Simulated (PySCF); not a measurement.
# C6H6S2: excited states, first hyperpolarisability

Aim: compute the excited states, first hyperpolarisability of C6H6S2 (`Sc1ccc(S)cc1`).

Computed with PySCF 2.14.0 and routines of our own; the level stands in each step. Atoms count from 0.

## (1) The starting structure

14 atoms, charge 0, multiplicity 1; geometry from: GFN2-xTB.

## (2) Geometry optimisation at PBE0-D3(BJ)/def2-SVP

The job: settings as JSON, then the geometry in Å.

```
{"job": {"xc": "PBE0", "basis": "def2-SVP", "d3": "d3bj", "grid": 2, "kind": "geom"}, "charge": 0, "multiplicity": 1}
S     -3.055275    -0.678888    -0.386279
C     -1.348481    -0.274792    -0.170855
C     -0.917007     1.040654    -0.055857
C      0.425266     1.312054     0.113710
C      1.347450     0.273778     0.170567
S      3.053282     0.679684     0.391566
C      0.916319    -1.041757     0.054791
C     -0.426174    -1.313023    -0.114715
H     -3.499177     0.576284    -0.380188
H     -1.625463     1.854987    -0.098608
H      0.764741     2.332462     0.204992
H      3.503867    -0.573041     0.354685
H      1.625822    -1.855449     0.097890
H     -0.765849    -2.333425    -0.203866
```

On the command line:

```bash
> OMP_NUM_THREADS=1 python excited_run.py task.json out
```

One launch serves the whole session: the jobs run in the order shown.

Output:

```text
step   0  E = -1027.67509011  max force = 0.013838
step   1  E = -1027.67671873  max force = 0.002692
step   2  E = -1027.67675572  max force = 0.000920
step   3  E = -1027.67675694  max force = 0.000957
step   4  E = -1027.67676458  max force = 0.000455
step   5  E = -1027.67676356  max force = 0.000591
step   6  E = -1027.67676642  max force = 0.000144
optimisation converged
```

Run time: 61 s. Hardware: 1 thread of Arm Neoverse V2, shared host; peak memory 0.74 GiB.

Along the way:

| step | energy from step 0 (eV) | largest force component (eV/Å) |
| --- | --- | --- |
| 0 | 0.0000 | 0.7116 |
| 1 | -0.0443 | 0.1384 |
| 2 | -0.0453 | 0.0473 |
| 3 | -0.0454 | 0.0492 |
| 4 | -0.0456 | 0.0234 |
| 5 | -0.0455 | 0.0304 |
| 6 | -0.0456 | 0.0074 |

Distances of close pairs at the start and the end, largest changes first:

| bond | before (Å) | after (Å) | change (Å) |
| --- | --- | --- | --- |
| S0–H8 | 1.331 | 1.349 | +0.017 |
| S5–H11 | 1.332 | 1.349 | +0.017 |
| C7–H13 | 1.079 | 1.093 | +0.014 |
| C3–H10 | 1.079 | 1.093 | +0.014 |
| C2–H9 | 1.080 | 1.093 | +0.013 |
| C6–H12 | 1.080 | 1.093 | +0.012 |
| C2–C3 | 1.380 | 1.390 | +0.010 |
| C1–C2 | 1.389 | 1.399 | +0.010 |

The end geometry stands in the next job.

| at the end point | value |
| --- | --- |
| point group (found at 0.08 Å tolerance) | C2h |
| rotational constants (GHz, main isotopes) | 5.509, 0.679, 0.604 |
| dipole moment (D) | 0.02 |

## (3) Excited states: TDA wB97X-D/def2-TZVP

The job: settings as JSON, then the geometry in Å.

```
{"job": {"kind": "states", "xc": "wB97X-D", "basis": "def2-TZVP", "tda": true, "soc": true, "nstates": 6, "ntriplets": 5, "nquad": 4}, "charge": 0, "multiplicity": 1}
S     -3.087227    -0.692120    -0.392603
C     -1.385682    -0.271721    -0.174804
C     -0.926778     1.044913    -0.056448
C      0.426832     1.311863     0.113240
C      1.359844     0.269903     0.170316
S      3.060818     0.691309     0.390660
C      0.900895    -1.046769     0.052619
C     -0.452611    -1.313617    -0.118167
H     -3.561566     0.570464    -0.388753
H     -1.631869     1.878805    -0.097069
H      0.760352     2.348820     0.202142
H      3.538547    -0.569658     0.361650
H      1.605860    -1.880727     0.094110
H     -0.785974    -2.350517    -0.208273
```

Method: TDA wB97X-D/def2-TZVP excited states, vertical, gas phase, spin-orbit mean-field couplings.

Output:

```text
coarse grid: 13488 points
cycle   1  E = -1028.6132701619  dE =  1.549e+00  |g| = 3.391e-01  |ddm| = 3.640e+00
cycle   2  E = -1028.6430206026  dE = -2.975e-02  |g| = 2.165e-01  |ddm| = 9.028e-01
cycle   3  E = -1028.6532809736  dE = -1.026e-02  |g| = 5.359e-02  |ddm| = 2.289e-01
cycle   4  E = -1028.6539735325  dE = -6.926e-04  |g| = 2.062e-02  |ddm| = 1.120e-01
cycle   5  E = -1028.6540891609  dE = -1.156e-04  |g| = 4.487e-03  |ddm| = 4.596e-02
cycle   6  E = -1028.6540961298  dE = -6.969e-06  |g| = 1.364e-03  |ddm| = 1.993e-02
final grid: 122976 points
cycle   7  E = -1028.6415351678  dE = -1.889e-04  |g| = 8.385e-03  |ddm| = 2.227e-01
cycle   8  E = -1028.6415392268  dE = -4.059e-06  |g| = 5.511e-03  |ddm| = 1.950e-02
cycle   9  E = -1028.6415444225  dE = -5.196e-06  |g| = 1.003e-03  |ddm| = 4.691e-03
cycle  10  E = -1028.6415447005  dE = -2.781e-07  |g| = 2.850e-04  |ddm| = 1.580e-03
cycle  11  E = -1028.6415447253  dE = -2.474e-08  |g| = 8.287e-05  |ddm| = 6.099e-04
cycle  12  E = -1028.6415447275  dE = -2.252e-09  |g| = 2.790e-05  |ddm| = 1.790e-04
cycle  13  E = -1028.6415447279  dE = -3.852e-10  |g| = 7.021e-06  |ddm| = 1.223e-04
converged SCF energy = -1028.6415447279

Singlet excitations
state   eV       nm        f     d(h-e)  d(exc)  Lambda  PR(NTO)  |dmu|/D   mu/D   main configurations
  1   4.7088   263.3   0.02200   0.001   3.219   0.602   1.378    0.001    0.016   H->L 0.82, H-2->L+1 0.15
  2   4.9945   248.2   0.00021   0.004   3.204   0.480   1.394    0.014    0.007   H->L+2 0.81, H-1->L+3 0.15
  3   5.2479   236.3   0.00206   0.005   2.927   0.453   1.663    0.020    0.019   H->L+3 0.67, H-1->L+2 0.26
  4   5.3237   232.9   0.51822   0.003   3.377   0.765   1.226    0.010    0.021   H->L+1 0.89
  5   6.6150   187.4   0.00000   0.001   3.701   0.428   1.015                     H-1->L 0.99
  6   6.7196   184.5   0.00840   0.011   3.510   0.543   1.462                     H->L+4 0.70, H-1->L+5 0.12, H->L+3 0.10

Triplet excitations (Tamm-Dancoff)
state   eV     d(h-e)  d(exc)  Lambda  PR(NTO)   main configurations
  1   3.6275   0.001   3.011   0.771   1.236   H->L+1 0.84
  2   3.9091   0.001   3.110   0.595   1.027   H->L 0.93
  3   4.6374   0.006   2.664   0.833   1.490   H-2->L 0.79, H->L+1 0.08
  4   4.6423   0.005   2.990   0.521   1.802   H->L+2 0.68, H-1->L+3 0.16, H-2->L 0.09
  5   4.8608   0.003   2.757   0.453   1.766   H->L+3 0.61, H-1->L+2 0.29
S1 - T1 = 1.0813 eV

Spin-orbit couplings |<S|Hso|T>| (cm-1)
             T1       T2       T3       T4       T5
S0        1.090    1.343   66.581  191.770    1.333
S1        0.238    0.034    0.047    0.199    2.130
S2        0.187    0.181    0.069    0.028    0.400
S3       23.866    1.754    6.568    2.395    1.520
S4        1.512    0.188    0.507    0.276   22.321
S5        0.333    0.266    1.060    2.920    0.566
S6       25.142    2.504    7.407    2.526   48.515
T1 sublevels (cm-1): 0.000 0.025 0.032   radiative rates (1/s): 4.55 0.00281 3.16
```

Wall time 71 s (1 thread of Arm Neoverse V2, shared host); peak memory 1.1 GiB.

From this job:

| quantity | value |
| --- | --- |
| S1 less T1 | 1.08 eV |

Orbitals, density, ELF and potential are computed afterwards from the orbital file.

Frontier orbitals at wB97X-D/def2-TZVP, with the share of their density that lies nearest to each atom:

| orbital | energy (eV) | lies on |
| --- | --- | --- |
| HOMO | -7.67 | S0, S5 about 23 % each; C1, C4 about 12 % each |
| LUMO | 1.10 | 4 C atoms about 17 % each |

ELF in a plane through or near 14 of the atoms.

Ten even steps from ' ' (0.00) to '@' (1.00):
```
                                                        
                                                        
                                                        
                      %%@@%%::                          
          ..::::    ::@@@@@@++    ##%%==                
        ::++##**--  ..@@@@@@==  ==@@@@@@..              
        ++%%@@%%**..  **##++++==%%@@@@%%                
        ++%%==::====::**::==%%**==@@@@--  --##**        
        --++::%%::%%++##%%==%%::::++..  ++@@@@@@--      
        ++%%%%==++%%..::==....**@@**--::%%@@@@@@::      
      ::@@@@@@%%::--**%%**....==..::##++==%%%%++        
      ::@@@@@@++  ..++==::##++%%##++%%..##--++--        
        ++##--  ::@@@@--++%%##..**::==--..==%%++        
                %%@@@@%%==++++%%**  ..**%%@@%%++        
              ..@@@@@@==  ==@@@@@@..  --####++::        
                ==%%%%    ++@@@@@@::    ::::..          
                          ::%%@@%%                      
                                                        
                                                        
                                                        
```
The map spans 12.4 Å across and 10.0 Å up, centred on the molecule. Atoms in the plane (x, y in Å): S0 (3.0, -0.9), C1 (1.4, -0.4), C2 (1.0, 1.0), C3 (-0.4, 1.3), C4 (-1.4, 0.4), S5 (-3.0, 0.9), C6 (-1.0, -1.0), C7 (0.4, -1.3), H8 (3.6, 0.3), H9 (1.7, 1.8), H10 (-0.6, 2.4), H11 (-3.6, -0.3), H12 (-1.7, -1.8), H13 (0.6, -2.4).

log10 of the density (e/Å³) in the same plane.

Values, 10 rows by 14 columns:
```
-4.0 -4.0 -4.0 -4.0 -4.0 -4.0 -4.0 -4.0 -4.0 -4.0 -4.0 -4.0 -4.0 -4.0
-4.0 -4.0 -4.0 -3.8 -3.7 -3.2 -2.6 -3.0 -3.7 -3.8 -4.0 -4.0 -4.0 -4.0
-4.0 -3.6 -2.4 -1.9 -2.0 -1.7 -0.4 -1.2 -1.7 -1.7 -2.7 -3.8 -4.0 -4.0
-4.0 -2.8 -1.2 -0.3 -0.5 -1.0  0.2 -0.1 -0.1 -0.3 -1.8 -2.4 -3.3 -4.0
-4.0 -2.6 -0.8  0.7  0.4  0.1  0.3  0.1  1.0 -0.7 -0.9 -0.7 -2.2 -3.7
-4.0 -2.7 -0.8  0.2 -0.5  0.1 -0.1 -0.6  0.5  0.0  0.1 -0.2 -1.9 -3.4
-4.0 -3.4 -2.0 -1.6 -1.1  0.2  0.2  1.5  0.0 -0.4  0.3 -0.3 -2.0 -3.4
-4.0 -4.0 -3.6 -2.9 -1.6 -0.7 -1.1 -0.1 -0.3 -1.6 -1.1 -1.4 -2.6 -3.9
-4.0 -4.0 -4.0 -4.0 -3.1 -2.7 -2.5 -1.7 -1.7 -2.8 -2.8 -3.0 -3.8 -4.0
-4.0 -4.0 -4.0 -4.0 -4.0 -4.0 -4.0 -3.5 -3.6 -4.0 -4.0 -4.0 -4.0 -4.0
```
The map spans 12.4 Å across and 10.0 Å up, centred on the molecule. Atoms in the plane (x, y in Å): S0 (3.0, -0.9), C1 (1.4, -0.4), C2 (1.0, 1.0), C3 (-0.4, 1.3), C4 (-1.4, 0.4), S5 (-3.0, 0.9), C6 (-1.0, -1.0), C7 (0.4, -1.3), H8 (3.6, 0.3), H9 (1.7, 1.8), H10 (-0.6, 2.4), H11 (-3.6, -0.3), H12 (-1.7, -1.8), H13 (0.6, -2.4).

On the surface of density 0.002 e/bohr³ the electrostatic potential runs from -0.77 V near S5 to 1.49 V near H11.

## (4) Excited states: TDDFT CAM-B3LYP/aug-cc-pVDZ

Settings changed since step 3:

```diff
@@ -1,2 +1,2 @@
-{"job": {"kind": "states", "xc": "wB97X-D", "basis": "def2-TZVP", "tda": true, "soc": true, "nstates": 6, "ntriplets": 5, "nquad": 4}, "charge": 0, "multiplicity": 1}
+{"job": {"kind": "states", "xc": "CAM-B3LYP", "basis": "aug-cc-pVDZ", "tpa": true, "nstates": 8, "nquad": 6, "ntriplets": 0}, "charge": 0, "multiplicity": 1}
 S     -3.087227    -0.692120    -0.392603
```

Method: TDDFT CAM-B3LYP/aug-cc-pVDZ excited states, vertical, gas phase, two-photon moments by quadratic response.

Output:

```text
coarse grid: 13488 points
cycle   1  E = -1028.4818298214  dE =  1.550e+00  |g| = 3.057e-01  |ddm| = 4.348e+01
cycle   2  E = -1028.5043438642  dE = -2.251e-02  |g| = 2.182e-01  |ddm| = 4.866e+00
cycle   3  E = -1028.5161161594  dE = -1.177e-02  |g| = 4.775e-02  |ddm| = 1.948e+00
cycle   4  E = -1028.5166412876  dE = -5.251e-04  |g| = 2.134e-02  |ddm| = 5.362e-01
cycle   5  E = -1028.5167654390  dE = -1.242e-04  |g| = 2.698e-03  |ddm| = 1.736e-01
cycle   6  E = -1028.5167678277  dE = -2.389e-06  |g| = 1.556e-03  |ddm| = 2.105e-02
final grid: 122976 points
cycle   7  E = -1028.5393100354  dE = -1.343e-05  |g| = 4.145e-03  |ddm| = 4.231e-01
cycle   8  E = -1028.5393092590  dE =  7.763e-07  |g| = 4.560e-03  |ddm| = 6.597e-02
cycle   9  E = -1028.5393150547  dE = -5.796e-06  |g| = 2.526e-04  |ddm| = 3.002e-02
cycle  10  E = -1028.5393150705  dE = -1.579e-08  |g| = 1.225e-04  |ddm| = 2.437e-03
cycle  11  E = -1028.5393150743  dE = -3.794e-09  |g| = 3.552e-05  |ddm| = 1.514e-03
cycle  12  E = -1028.5393150747  dE = -3.849e-10  |g| = 6.090e-06  |ddm| = 3.073e-04
converged SCF energy = -1028.5393150747

Singlet excitations
state   eV       nm        f     d(h-e)  d(exc)  Lambda  PR(NTO)  |dmu|/D   mu/D   delta(TPA)   sigma/GM   main configurations
  1   4.5221   274.2   0.01604   0.002   3.294   0.616   1.336    0.007    0.010        0.01      0.000   H->L+1 0.85
  2   4.7473   261.2   0.00015   0.016   3.929   0.306   1.235    0.065    0.049       35.89      0.296   H->L 0.65, H->L+8 0.11
  3   4.9774   249.1   0.39092   0.020   3.578   0.690   1.231    0.086    0.101        0.03      0.000   H->L+3 0.87
  4   5.0149   247.2   0.01119   0.010   3.884   0.295   1.408    0.039    0.026        0.02      0.000   H->L+2 0.53, H->L+7 0.15, H-2->L 0.10
  5   5.5465   223.5   0.00000   0.011   4.558   0.311   1.247    0.044    0.030      368.11      4.149   H->L+5 0.32, H->L 0.20, H->L+6 0.18
  6   5.6256   220.4   0.01649   0.005   4.411   0.324   1.418    0.019    0.019        0.01      0.000   H->L+7 0.42, H->L+2 0.30, H-2->L+5 0.08
  7   5.8371   212.4   0.00889   0.003   5.270   0.198   1.075                                            H->L+4 0.88
  8   5.9119   209.7   0.00001   0.009   4.637   0.313   1.270                                            H->L+5 0.45, H->L+8 0.19, H->L+6 0.12
```

Wall time 65 s (1 thread of Arm Neoverse V2, shared host); peak memory 1 GiB.

## (5) First hyperpolarisability: quadratic response CAM-B3LYP/aug-cc-pVDZ

Settings changed since step 4:

```diff
@@ -1,2 +1,2 @@
-{"job": {"kind": "states", "xc": "CAM-B3LYP", "basis": "aug-cc-pVDZ", "tpa": true, "nstates": 8, "nquad": 6, "ntriplets": 0}, "charge": 0, "multiplicity": 1}
+{"job": {"kind": "beta", "xc": "CAM-B3LYP", "basis": "aug-cc-pVDZ"}, "charge": 0, "multiplicity": 1}
 S     -3.087227    -0.692120    -0.392603
```

Method: quadratic response CAM-B3LYP/aug-cc-pVDZ first hyperpolarisability, Taylor convention, gas phase.

Output:

```text
coarse grid: 13488 points
cycle   1  E = -1028.4818298214  dE =  1.550e+00  |g| = 3.057e-01  |ddm| = 4.348e+01
cycle   2  E = -1028.5043438642  dE = -2.251e-02  |g| = 2.182e-01  |ddm| = 4.866e+00
cycle   3  E = -1028.5161161594  dE = -1.177e-02  |g| = 4.775e-02  |ddm| = 1.948e+00
cycle   4  E = -1028.5166412876  dE = -5.251e-04  |g| = 2.134e-02  |ddm| = 5.362e-01
cycle   5  E = -1028.5167654390  dE = -1.242e-04  |g| = 2.698e-03  |ddm| = 1.736e-01
cycle   6  E = -1028.5167678277  dE = -2.389e-06  |g| = 1.556e-03  |ddm| = 2.105e-02
final grid: 122976 points
cycle   7  E = -1028.5393100354  dE = -1.343e-05  |g| = 4.145e-03  |ddm| = 4.231e-01
cycle   8  E = -1028.5393092590  dE =  7.763e-07  |g| = 4.560e-03  |ddm| = 6.597e-02
cycle   9  E = -1028.5393150547  dE = -5.796e-06  |g| = 2.526e-04  |ddm| = 3.002e-02
cycle  10  E = -1028.5393150705  dE = -1.579e-08  |g| = 1.225e-04  |ddm| = 2.437e-03
cycle  11  E = -1028.5393150743  dE = -3.794e-09  |g| = 3.552e-05  |ddm| = 1.514e-03
cycle  12  E = -1028.5393150747  dE = -3.849e-10  |g| = 6.090e-06  |ddm| = 3.073e-04
converged SCF energy = -1028.5393150747

Lowest singlets (eV, f): 4.5221 0.0160  4.7473 0.0001  4.9774 0.3909

First hyperpolarisability (au)
process     nm      |vector|   parallel      HRS      DR
static         -        0.14       None        0.7   1.509
shg       1907.0        0.14       None       0.76   1.508
eope      1907.0        0.14       None          -       -
shg       1064.0        0.18       None       0.93   1.509
eope      1064.0        0.14       None          -       -
```

It took 54 s on 1 thread of Arm Neoverse V2, shared host; peak memory 1 GiB.

## (6) Excited states: TDA wB97X-D/def2-TZVP in tetrahydrofuran

Settings changed since step 5:

```diff
@@ -1,2 +1,2 @@
-{"job": {"kind": "beta", "xc": "CAM-B3LYP", "basis": "aug-cc-pVDZ"}, "charge": 0, "multiplicity": 1}
+{"job": {"kind": "states", "xc": "wB97X-D", "basis": "def2-TZVP", "tda": true, "soc": true, "nstates": 6, "ntriplets": 5, "nquad": 4, "solvent": "tetrahydrofuran"}, "charge": 0, "multiplicity": 1}
 S     -3.087227    -0.692120    -0.392603
```

Method: TDA wB97X-D/def2-TZVP excited states, vertical, IEF-PCM tetrahydrofuran (non-equilibrium response), spin-orbit mean-field couplings.

Output:

```text
coarse grid: 13488 points
cycle   1  E = -1028.6254313482  dE =  1.537e+00  |g| = 3.224e-01  |ddm| = 3.629e+00
cycle   2  E = -1028.6532943426  dE = -2.786e-02  |g| = 1.983e-01  |ddm| = 9.232e-01
cycle   3  E = -1028.6614272295  dE = -8.133e-03  |g| = 5.536e-02  |ddm| = 2.232e-01
cycle   4  E = -1028.6622163830  dE = -7.892e-04  |g| = 1.748e-02  |ddm| = 1.323e-01
cycle   5  E = -1028.6623058687  dE = -8.949e-05  |g| = 3.918e-03  |ddm| = 6.179e-02
cycle   6  E = -1028.6623118378  dE = -5.969e-06  |g| = 1.035e-03  |ddm| = 2.481e-02
final grid: 122976 points
cycle   7  E = -1028.6497411837  dE = -1.893e-04  |g| = 8.109e-03  |ddm| = 2.315e-01
cycle   8  E = -1028.6497458027  dE = -4.619e-06  |g| = 4.882e-03  |ddm| = 1.932e-02
cycle   9  E = -1028.6497495226  dE = -3.720e-06  |g| = 7.851e-04  |ddm| = 4.125e-03
cycle  10  E = -1028.6497496989  dE = -1.763e-07  |g| = 2.522e-04  |ddm| = 1.413e-03
cycle  11  E = -1028.6497497192  dE = -2.033e-08  |g| = 6.063e-05  |ddm| = 6.111e-04
cycle  12  E = -1028.6497497207  dE = -1.456e-09  |g| = 2.712e-05  |ddm| = 1.858e-04
cycle  13  E = -1028.6497497210  dE = -3.392e-10  |g| = 6.223e-06  |ddm| = 1.163e-04
converged SCF energy = -1028.6497497210

Singlet excitations
state   eV       nm        f     d(h-e)  d(exc)  Lambda  PR(NTO)  |dmu|/D   mu/D   main configurations
  1   4.7430   261.4   0.02826   0.000   3.208   0.595   1.365    0.001    0.021   H->L 0.83, H-1->L+1 0.15
  2   5.1636   240.1   0.00614   0.009   3.184   0.492   1.392    0.028    0.018   H->L+2 0.80, H-2->L+3 0.15
  3   5.2295   237.1   0.66578   0.007   3.389   0.764   1.163    0.021    0.039   H->L+1 0.91
  4   5.4341   228.2   0.00032   0.002   2.869   0.464   1.683    0.009    0.013   H->L+3 0.66, H-2->L+2 0.27
  5   6.6791   185.6   0.36627   0.012   3.044   0.620   1.620                     H-1->L+1 0.75, H->L 0.14
  6   6.7001   185.0   0.00002   0.016   3.685   0.440   1.021                     H-2->L 0.89, H-2->L+1 0.10

Triplet excitations (Tamm-Dancoff)
state   eV     d(h-e)  d(exc)  Lambda  PR(NTO)   main configurations
  1   3.6522   0.001   3.007   0.774   1.240   H->L+1 0.84, H-1->L 0.08
  2   3.9794   0.001   3.106   0.587   1.031   H->L 0.94
  3   4.6517   0.000   2.619   0.878   1.230   H-1->L 0.89, H->L+1 0.09
  4   4.8196   0.002   3.021   0.488   1.491   H->L+2 0.76, H-2->L+3 0.18
  5   5.0546   0.003   2.718   0.466   1.775   H->L+3 0.61, H-2->L+2 0.30
S1 - T1 = 1.0908 eV

Spin-orbit couplings |<S|Hso|T>| (cm-1)
             T1       T2       T3       T4       T5
S0        0.865    1.081    1.747  198.154    1.409
S1        0.179    0.031    0.028    0.195    1.604
S2        0.188    0.169    0.059    0.450    1.866
S3        0.481    0.120    0.103    0.157   19.858
S4       22.901    1.835    6.754    0.149    1.028
S5        0.161    0.113    0.070    0.480    3.523
S6        0.134    0.259    0.058    5.504    0.309
T1 sublevels (cm-1): 0.000 0.002 0.008   radiative rates (1/s): 2.46 0.00204 2.44
```

Wall time 67 s (1 thread of Arm Neoverse V2, shared host); peak memory 1.2 GiB.

From this job:

| quantity | value |
| --- | --- |
| S1 less T1 | 1.09 eV |

## (7) Summary of results

| quantity | value |
| --- | --- |
| point group | C2h |
| rotational constants (main isotopes) | 5.51, 0.68, 0.60 GHz |
| S1 less T1 (step 3, TDA wB97X-D/def2-TZVP) | 1.08 eV |
| surface potential, least and greatest | -0.77 V and 1.49 V |
| β vector (step 5, quadratic response CAM-B3LYP/aug-cc-pVDZ) | static 0, SHG 1907.0 nm 0, SHG 1064.0 nm 0 au |
| S1 less T1 (step 6, TDA wB97X-D/def2-TZVP in tetrahydrofuran) | 1.09 eV |

**Reading.** Relaxing lowered the energy by 0.046 eV in 6 steps; the close pair that moved most is S0–H8, from 1.331 to 1.349 Å. No frequency check was run at this level, so the end point may be a saddle. In step 3, the number of triplets below S1 is 4, and the largest singlet-triplet spin-orbit coupling is S0–T4, 191.77 cm⁻¹. In step 6, the number of triplets below S1 is 3, and the largest singlet-triplet spin-orbit coupling is S0–T4, 198.15 cm⁻¹.
